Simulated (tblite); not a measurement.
# CH3F3NV (SMILES C[N]=[V]([F])([F])[F]), step by step

We compute the energy (GFN1-xTB), then a single-point energy, then the energy of CH3F3NV. The setting varied is the starting guess. Input form: an ASE script.

The calculation is run with tblite 0.8.0.

2 further runs of the same task are left out: 2 set aside as unsound or not needed.

## (1) The system as given

The species is CH3F3NV (9 atoms), meant as a singlet with charge 0. As SMILES, `C[N]=[V]([F])([F])[F]`. Geometry: a rough force-field guess.

Bond lengths: C1–N2 1.448 Å, N2–V3 1.868 Å, V3–F4 1.839 Å, V3–F5 1.943 Å, V3–F6 1.928 Å, C1–H7 1.137 Å, C1–H8 1.097 Å, C1–H9 1.052 Å. Some angles: C1–N2–V3 122.1°, N2–V3–F4 109.2°, N2–V3–F5 108.0°, N2–V3–F6 108.9°, F4–V3–F5 108.7°, F4–V3–F6 112.6°, F5–V3–F6 109.3°, N2–C1–H7 106.0°, N2–C1–H8 105.9°, N2–C1–H9 113.2°.

## (2) The energy at GFN1-xTB (run 1)

Input file start.xyz:

```xyz
9

C      0.269200    -1.228700     0.891500
N      0.878700    -0.273100    -0.009800
V     -0.112400     1.067100    -0.854000
F     -1.388400     0.290900    -1.927400
F      1.098300     2.097600    -1.971300
F     -0.876900     2.220300     0.489300
H     -0.207900    -0.616600     1.722600
H     -0.533800    -1.710900     0.320200
H      0.961900    -1.893000     1.321700
```

Input file run.py:

```python
import json
import numpy as np
from ase.io import read
from tblite.ase import TBLite
from ase.units import Hartree
from ase.units import Debye

system = read("start.xyz")
start = system.get_positions()

system.calc = TBLite(method="GFN1-xTB", multiplicity=1, guess="sad")
print(f"E: {system.get_potential_energy() / Hartree:.6f} Eh")
print(f"Dipole: {np.linalg.norm(system.get_dipole_moment()) / Debye:.4f} D")
print("Charges:", np.round(system.get_charges(), 4))
json.dump(dict(energy=system.get_potential_energy(), forces=system.get_forces().tolist(), dipole=system.get_dipole_moment().tolist(), charges=system.get_charges().tolist(),
               symbols=system.get_chemical_symbols(), start=start.tolist(), final=system.positions.tolist()), open("results.json", "w"))
```

Command:

```
$ python run.py
```

The log of the run:

```text
------------------------------------------------------------
  cycle        total energy    energy error   density error
------------------------------------------------------------
      1     -17.63389044717  -1.7697794E+01   1.0901124E+00
      2     -32.00254230568  -1.4368652E+01   2.5120691E+00
      3     -20.10377227891   1.1898770E+01   7.9136129E-01
      4     -22.65209226727  -2.5483200E+00   4.3307892E-01
      5     -23.03463247450  -3.8254021E-01   2.8241402E-01
      6     -23.64965421878  -6.1502174E-01   1.3577957E-01
      7     -23.65268410305  -3.0298843E-03   1.1240240E-01
      8     -23.56589309345   8.6791010E-02   2.0610260E-01
      9     -23.57779874280  -1.1905649E-02   1.8798509E-01
     10     -23.65224376015  -7.4445017E-02   8.0401492E-02
     11     -23.66541732475  -1.3173565E-02   1.3243585E-02
     12     -23.66583997110  -4.2264635E-04   9.0976509E-03
     13     -23.66615739119  -3.1742009E-04   6.4267520E-03
     14     -23.66618907780  -3.1686614E-05   3.0044042E-03
     15     -23.66621436580  -2.5287998E-05   6.7858162E-04
     16     -23.66621474622  -3.8041350E-07   3.9805956E-04
     17     -23.66621518237  -4.3615762E-07   1.8456583E-04
     18     -23.66621524987  -6.7493669E-08   4.2746865E-05
     19     -23.66621525368  -3.8146766E-09   1.1059433E-06
------------------------------------------------------------

 total:                                   0.021 sec
E: -23.666215 Eh
Dipole: 5.1675 D
Charges: [ 0.0788 -0.2313  0.7636 -0.2959 -0.2852 -0.3015  0.0949  0.0969  0.0798]
```

It took 2.2 s on 1 thread of Intel Xeon at 2.50GHz (Skylake/Cascade Lake), shared host; peak memory 0.09 GiB.

## (3) The energy at GFN1-xTB (run 2)

Input file input.xyz:

```xyz
9

C      0.269200    -1.228700     0.891500
N      0.878700    -0.273100    -0.009800
V     -0.112400     1.067100    -0.854000
F     -1.388400     0.290900    -1.927400
F      1.098300     2.097600    -1.971300
F     -0.876900     2.220300     0.489300
H     -0.207900    -0.616600     1.722600
H     -0.533800    -1.710900     0.320200
H      0.961900    -1.893000     1.321700
```

Input file job.py:

```python
# GFN1-xTB single point with ASE
import json
import numpy as np
from ase.io import read
from tblite.ase import TBLite
from ase.units import Hartree
from ase.units import Debye

atoms = read("input.xyz")
start = atoms.get_positions()

atoms.calc = TBLite(method="GFN1-xTB", multiplicity=1, guess="eeq")
print(f"E: {atoms.get_potential_energy() / Hartree:.6f} Eh")
print(f"Dipole: {np.linalg.norm(atoms.get_dipole_moment()) / Debye:.4f} D")
print("Charges:", np.round(atoms.get_charges(), 4))
json.dump(dict(energy=atoms.get_potential_energy(), forces=atoms.get_forces().tolist(), dipole=atoms.get_dipole_moment().tolist(), charges=atoms.get_charges().tolist(),
               symbols=atoms.get_chemical_symbols(), start=start.tolist(), final=atoms.positions.tolist()), open("results.json", "w"))
```

Command:

```
$ python job.py
```

The log of the run:

```text
------------------------------------------------------------
  cycle        total energy    energy error   density error
------------------------------------------------------------
      1     -24.07553001997  -2.4139434E+01   1.8629605E+00
      2     -14.05961314110   1.0015917E+01   1.5762782E+00
      3     -15.79715205239  -1.7375389E+00   1.2012916E+00
      4     -38.02325483069  -2.2226103E+01   2.6196445E+00
      5     -37.61015241053   4.1310242E-01   2.7578465E+00
      6     -29.67562367406   7.9345287E+00   2.4082768E+00
      7     -23.15603508448   6.5195886E+00   4.9038667E-01
      8     -17.77471324980   5.3813218E+00   9.8080248E-01
      9     -16.93858787057   8.3612538E-01   9.8747833E-01
     10     -18.88698084256  -1.9483930E+00   8.4916590E-01
     11     -19.34309698950  -4.5611615E-01   8.1200265E-01
     12     -19.87536341758  -5.3226643E-01   7.3079432E-01
     13     -22.86215834759  -2.9867949E+00   6.4133471E-01
     14     -22.19253426971   6.6962408E-01   8.4967714E-01
     15     -22.46046421271  -2.6792994E-01   7.4366661E-01
     16     -22.38741498554   7.3049227E-02   7.6828477E-01
     17     -22.02009339699   3.6732159E-01   8.5347795E-01
     18     -22.54317822430  -5.2308483E-01   6.7543494E-01
     19     -22.89043119864  -3.4725297E-01   4.3132035E-01
     20     -20.10135594247   2.7890753E+00   6.8116616E-01
     21     -23.10989613892  -3.0085402E+00   4.9272853E-01
     22     -21.48371123114   1.6261849E+00   1.0656766E+00
     23     -21.81142384836  -3.2771262E-01   9.1177622E-01
     24     -21.52926932876   2.8215452E-01   1.7117251E+00
     25     -23.59143141444  -2.0621621E+00   2.1671653E-01
     26     -23.42636403793   1.6506738E-01   2.4077528E-01
     27     -22.80129263488   6.2507140E-01   3.9488755E-01
     28     -22.83931232092  -3.8019686E-02   3.9382824E-01
     29     -23.25329055808  -4.1397824E-01   3.1018915E-01
     30     -23.47630069743  -2.2301014E-01   2.2409508E-01
     31     -23.62617410686  -1.4987341E-01   1.2719794E-01
     32     -23.63025238907  -4.0782822E-03   1.1934017E-01
     33     -23.63345442595  -3.2020369E-03   1.1172254E-01
     34     -23.59079262830   4.2661798E-02   1.5894771E-01
     35     -23.65372634925  -6.2933721E-02   7.4930229E-02
     36     -23.65793170072  -4.2053515E-03   7.0736206E-02
     37     -23.64530310354   1.2628597E-02   7.8500534E-02
     38     -23.60809303412   3.7210069E-02   1.1348305E-01
     39     -23.65367336429  -4.5580330E-02   4.9202888E-02
     40     -23.66554379020  -1.1870426E-02   2.2878477E-02
     41     -23.66424973693   1.2940533E-03   2.7869614E-02
     42     -23.66515106440  -9.0132747E-04   1.9649225E-02
     43     -23.66075655833   4.3945061E-03   4.1748692E-02
     44     -23.65599065756   4.7659008E-03   5.4006712E-02
     45     -23.65950090198  -3.5102444E-03   4.2335711E-02
     46     -23.66348492769  -3.9840257E-03   2.6930665E-02
     47     -23.66489416031  -1.4092326E-03   1.8956468E-02
     48     -23.66571388274  -8.1972242E-04   1.1634182E-02
     49     -23.66611778072  -4.0389798E-04   5.0965117E-03
     50     -23.66620364273  -8.5862016E-05   1.8014440E-03
     51     -23.66621351131  -9.8685790E-06   7.3154158E-04
     52     -23.66621513095  -1.6196348E-06   1.7808953E-04
     53     -23.66621523152  -1.0056838E-07   9.6087576E-05
     54     -23.66621517282   5.8699225E-08   1.4186167E-04
     55     -23.66621518430  -1.1486936E-08   1.3148549E-04
     56     -23.66621523052  -4.6216606E-08   8.0005897E-05
     57     -23.66621524960  -1.9083771E-08   3.0835659E-05
     58     -23.66621525329  -3.6824090E-09   9.2796029E-06
------------------------------------------------------------

 total:                                   0.069 sec
E: -23.666215 Eh
Dipole: 5.1673 D
Charges: [ 0.0788 -0.2313  0.7637 -0.2959 -0.2852 -0.3015  0.0949  0.0969  0.0798]
```

Run time: 1.8 s. Hardware: 1 thread of Intel Xeon at 2.50GHz (Skylake/Cascade Lake), shared host; peak memory 0.09 GiB.

## (4) The energy at GFN1-xTB (run 3)

start.xyz is that of step 2.

Input file xtb_job.py:

```python
import json
import numpy as np
from ase.io import read
from tblite.ase import TBLite
from ase.units import kJ, mol as mol_
from ase.units import Debye

mol = read("start.xyz")
start = mol.get_positions()

mol.calc = TBLite(method="GFN1-xTB", multiplicity=1, guess="eeqbc")
print(f"Potential energy: {mol.get_potential_energy() / (kJ / mol_):.6f} kJ/mol")
print(f"Dipole: {np.linalg.norm(mol.get_dipole_moment()) / Debye:.4f} D")
for a, q in zip(mol, mol.get_charges()):
    print(f"{a.symbol}{a.index + 1} {q:+.4f}")
json.dump(dict(energy=mol.get_potential_energy(), forces=mol.get_forces().tolist(), dipole=mol.get_dipole_moment().tolist(), charges=mol.get_charges().tolist(),
               symbols=mol.get_chemical_symbols(), start=start.tolist(), final=mol.positions.tolist()), open("results.json", "w"))
```

Command:

```
$ python xtb_job.py
```

The log of the run:

```text
------------------------------------------------------------
  cycle        total energy    energy error   density error
------------------------------------------------------------
      1     -23.38320375365  -2.3447108E+01   4.8535622E-01
      2     -21.08127700867   2.3019267E+00   8.1290483E-01
      3     -23.39991896373  -2.3186420E+00   4.5951971E-01
      4     -21.64575172760   1.7541672E+00   5.9806817E-01
      5     -21.15537221445   4.9037951E-01   9.7779273E-01
      6     -23.43045577444  -2.2750836E+00   2.7969240E-01
      7     -23.59067814876  -1.6022237E-01   1.5495071E-01
      8     -23.64011865572  -4.9440507E-02   8.3485986E-02
      9     -23.66510830950  -2.4989654E-02   2.1824126E-02
     10     -23.60805876185   5.7049548E-02   1.4463169E-01
     11     -23.63967574190  -3.1616980E-02   9.6878824E-02
     12     -23.66106703169  -2.1391290E-02   4.2368076E-02
     13     -23.66590511969  -4.8380880E-03   1.0588946E-02
     14     -23.66616230783  -2.5718813E-04   4.2780440E-03
     15     -23.66621278308  -5.0475255E-05   9.2395815E-04
     16     -23.66621517592  -2.3928390E-06   1.5511565E-04
     17     -23.66621525335  -7.7432720E-08   1.8642592E-05
------------------------------------------------------------

 total:                                   0.018 sec
Potential energy: -62135.639598 kJ/mol
Dipole: 5.1674 D
C1 +0.0789
N2 -0.2313
V3 +0.7637
F4 -0.2959
F5 -0.2852
F6 -0.3015
H7 +0.0948
H8 +0.0969
H9 +0.0798
```

It took 1.9 s on 1 thread of Intel Xeon at 2.50GHz (Skylake/Cascade Lake), shared host; peak memory 0.09 GiB.

## (5) Summary of results

| quantity | value |
| --- | --- |
| run 1, GFN1-xTB: total energy | -23.66622 Eh |
| run 1, GFN1-xTB: dipole moment | 5.17 D |
| run 1, GFN1-xTB: largest force on an atom | 2.885 eV/Å |

In words: Mulliken charges (run 1, GFN1-xTB) run from -0.30 on F6 to +0.76 on V3. The largest force (run 3, GFN1-xTB) is 2.89 eV/Å: the shape isn't a stationary point for this species at this level. The largest force (run 2, GFN1-xTB) is 2.89 eV/Å: the shape isn't a stationary point for this species at this level. The largest force (run 1, GFN1-xTB) is 2.89 eV/Å: the shape isn't a stationary point for this species at this level.
